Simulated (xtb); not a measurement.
# C2H9AlFSi− (SMILES F[CH2][AlH2-][CH2][SiH3]) at GFN1-xTB

Aim: the vertical singlet–triplet gap of C2H9AlFSi− at GFN1-xTB, from 2 runs. 

Program for the calculation: xtb 6.7.1.

5 further runs of the same task are left out: 1 that didn't finish, 4 set aside as unsound or not needed.

**1. The system as given**

C2H9AlFSi−: 14 atoms, total charge -1, spin state singlet. As SMILES, `F[CH2][AlH2-][CH2][SiH3]`. Geometry: a GFN2-xTB relaxation, a rough one for these elements and not checked as a minimum. This is one conformer, not always the lowest.

Bond lengths: F1–C2 1.416 Å, C2–Al3 2.070 Å, Al3–C4 2.050 Å, C4–Si5 1.872 Å, C2–H6 1.107 Å, C2–H7 1.107 Å, Al3–H8 1.608 Å, Al3–H9 1.601 Å, C4–H10 1.102 Å, C4–H11 1.101 Å, Si5–H12 1.471 Å, Si5–H13 1.492 Å, Si5–H14 1.474 Å. Some angles: F1–C2–Al3 123.4°, C2–Al3–C4 111.9°, Al3–C4–Si5 120.0°, F1–C2–H6 103.7°, F1–C2–H7 103.9°, Al3–C2–H6 109.6°, Al3–C2–H7 110.0°, C2–Al3–H8 100.9°, C2–Al3–H9 111.0°, C4–Al3–H8 112.4°.

**2. Energy and gradient at GFN1-xTB**

The input, start.xyz:

```xyz
14

F     -2.288850     0.453100     1.821630
C     -0.984450     0.998040     1.734570
Al     0.679540    -0.109090     1.196370
C      0.391590    -1.117490    -0.565350
Si     0.175280    -0.167340    -2.163160
H     -0.822280     1.451670     2.731380
H     -1.101690     1.862190     1.052500
H      1.785820     1.050570     1.064770
H      1.069960    -1.154030     2.344950
H      1.248380    -1.798390    -0.693110
H     -0.480980    -1.779010    -0.450130
H     -1.027250     0.679510    -2.207890
H      0.027930    -1.052980    -3.354170
H      1.327010     0.683260    -2.512360
```

Launch:

```console
xtb start.xyz --chrg -1 --json --grad --gfn 1 > run.log 2> xtb.err
```

What it wrote:

```text
* xtb version 6.7.1
[...]
          :  # basis functions                  50          :
[...]
          :  # electrons                        32          :
[...]
          :  Hamiltonian                  GFN1-xTB          :
[...]
          :  net charge                         -1          :
          :  unpaired electrons                  0          :
[...]
   *** convergence criteria satisfied after 9 iterations ***
[...]
         ::                     SUMMARY                     ::
         :::::::::::::::::::::::::::::::::::::::::::::::::::::
         :: total energy             -17.592444811466 Eh    ::
         :: gradient norm              0.029819607417 Eh/a0 ::
         :: HOMO-LUMO gap              4.974425085548 eV    ::
         ::.................................................::
         :: SCC energy               -17.703632165845 Eh    ::
         :: -> electrostatic           0.112848988204 Eh    ::
         :: repulsion energy           0.115813794176 Eh    ::
         :: dispersion energy         -0.004626439797 Eh    ::
         :: halogen bond corr.         0.000000000000 Eh    ::
         :: add. restraining           0.000000000000 Eh    ::
         :: total charge              -1.000000000000 e     ::
         :::::::::::::::::::::::::::::::::::::::::::::::::::::
[...]
        16        2.0000           -0.2256544              -6.1404 (HOMO)
        17                         -0.0428477              -1.1659 (LUMO)
[...]
     #   Z sym  total        # sym  WBO       # sym  WBO       # sym  WBO
 ---------------------------------------------------------------------------
     1   9 F    0.970 --     2 C    0.843
     2   6 C    3.620 --     6 H    0.949     7 H    0.948     1 F    0.843
                             3 Al   0.761
     3  13 Al   3.468 --     8 H    0.838     9 H    0.836     2 C    0.761
                             4 C    0.671     5 Si   0.111
     4   6 C    3.868 --     5 Si   1.268    10 H    0.885    11 H    0.885
                             3 Al   0.671
     5  14 Si   4.349 --     4 C    1.268    13 H    0.935    12 H    0.934
                            14 H    0.932     3 Al   0.111
     6   1 H    1.020 --     2 C    0.949
     7   1 H    1.018 --     2 C    0.948
     8   1 H    0.951 --     3 Al   0.838
     9   1 H    0.956 --     3 Al   0.836
[...]
          | TOTAL ENERGY              -17.592444811466 Eh   |
          | GRADIENT NORM               0.029819607417 Eh/α |
          | HOMO-LUMO GAP               4.974425085548 eV   |
           -------------------------------------------------
[...]
```

Standard error:

```text
normal termination of xtb
```

Wall time 0.029 s (1 thread of Intel Xeon 6975P-C (Granite Rapids), shared host).

**3. The triplet**

The input, detailed.inp:

```
$chrg -1
$spin 2
$end
```

The input, coord:

```
$coord angs
    -2.2888500     0.4531000     1.8216300  F
    -0.9844500     0.9980400     1.7345700  C
     0.6795400    -0.1090900     1.1963700  Al
     0.3915900    -1.1174900    -0.5653500  C
     0.1752800    -0.1673400    -2.1631600  Si
    -0.8222800     1.4516700     2.7313800  H
    -1.1016900     1.8621900     1.0525000  H
     1.7858200     1.0505700     1.0647700  H
     1.0699600    -1.1540300     2.3449500  H
     1.2483800    -1.7983900    -0.6931100  H
    -0.4809800    -1.7790100    -0.4501300  H
    -1.0272500     0.6795100    -2.2078900  H
     0.0279300    -1.0529800    -3.3541700  H
     1.3270100     0.6832600    -2.5123600  H
$end
```

Launch:

```console
xtb coord --gfn 1 --json --grad -I detailed.inp > out.txt 2> xtb.err
```

What it wrote:

```text
* xtb version 6.7.1
[...]
          :  # basis functions                  50          :
[...]
          :  # electrons                        32          :
[...]
          :  Hamiltonian                  GFN1-xTB          :
[...]
          :  net charge                         -1          :
          :  unpaired electrons                  2          :
[...]
   *** convergence criteria satisfied after 20 iterations ***
[...]
         ::                     SUMMARY                     ::
         :::::::::::::::::::::::::::::::::::::::::::::::::::::
         :: total energy             -17.383121720173 Eh    ::
         :: gradient norm              0.072894309598 Eh/a0 ::
         :: HOMO-LUMO gap              0.568710795251 eV    ::
         ::.................................................::
         :: SCC energy               -17.494309074552 Eh    ::
         :: -> electrostatic           0.099791608558 Eh    ::
         :: repulsion energy           0.115813794176 Eh    ::
         :: dispersion energy         -0.004626439797 Eh    ::
         :: halogen bond corr.         0.000000000000 Eh    ::
         :: add. restraining           0.000000000000 Eh    ::
         :: total charge              -1.000000000001 e     ::
         :::::::::::::::::::::::::::::::::::::::::::::::::::::
[...]
        17        1.0000           -0.0330260              -0.8987 (HOMO)
        18        0.0000           -0.0121263              -0.3300 (LUMO)
[...]
     #   Z sym  total        # sym  WBO       # sym  WBO       # sym  WBO
 ---------------------------------------------------------------------------
     1   9 F    1.026 --     2 C    0.868
     2   6 C    3.635 --     7 H    0.948     6 H    0.936     1 F    0.868
                             3 Al   0.657
     3  13 Al   3.348 --     8 H    0.830     9 H    0.811     2 C    0.657
                             4 C    0.547     5 Si   0.176
     4   6 C    3.624 --     5 Si   1.050    11 H    0.895    10 H    0.890
                             3 Al   0.547
     5  14 Si   4.387 --     4 C    1.050    12 H    0.936    14 H    0.933
                            13 H    0.917     3 Al   0.176    10 H    0.147
                            11 H    0.145
     6   1 H    1.017 --     2 C    0.936
     7   1 H    1.021 --     2 C    0.948
     8   1 H    0.954 --     3 Al   0.830
[...]
          | TOTAL ENERGY              -17.383121720173 Eh   |
          | GRADIENT NORM               0.072894309598 Eh/α |
          | HOMO-LUMO GAP               0.568710795251 eV   |
           -------------------------------------------------
[...]
```

Standard error:

```text
normal termination of xtb
```

Run time: 0.037 s. Hardware: 1 thread of Intel Xeon 6975P-C (Granite Rapids), shared host.

**4. What came out**

At GFN1-xTB:

| quantity | value |
| --- | --- |
| singlet: total energy | -17.59244 Eh |
| singlet: HOMO energy | -6.14 eV |
| singlet: LUMO energy | -1.17 eV |
| singlet: HOMO–LUMO gap | 4.97 eV |
| singlet: dispersion energy | -12.15 kJ/mol |
| singlet: largest force on an atom | 1.059 eV/Å |
| triplet: total energy | -17.38312 Eh |
| triplet: HOMO energy (partly filled) | -0.90 eV |
| triplet: LUMO energy | -0.33 eV |
| triplet: dispersion energy | -12.15 kJ/mol |
| triplet: largest force on an atom | 2.932 eV/Å |
| vertical energy of the triplet above the singlet | 5.696 eV |

What this shows: The method runs without spin polarisation, so open shells lack the exchange term that lowers high spin: such gaps come out too high and can have the wrong sign. The largest force (singlet) is 1.06 eV/Å: the shape isn't a stationary point for this species at this level. At this shape the triplet lies 5.70 eV (131 kcal/mol) above the singlet. For an anion a state so high probably lies above electron detachment.
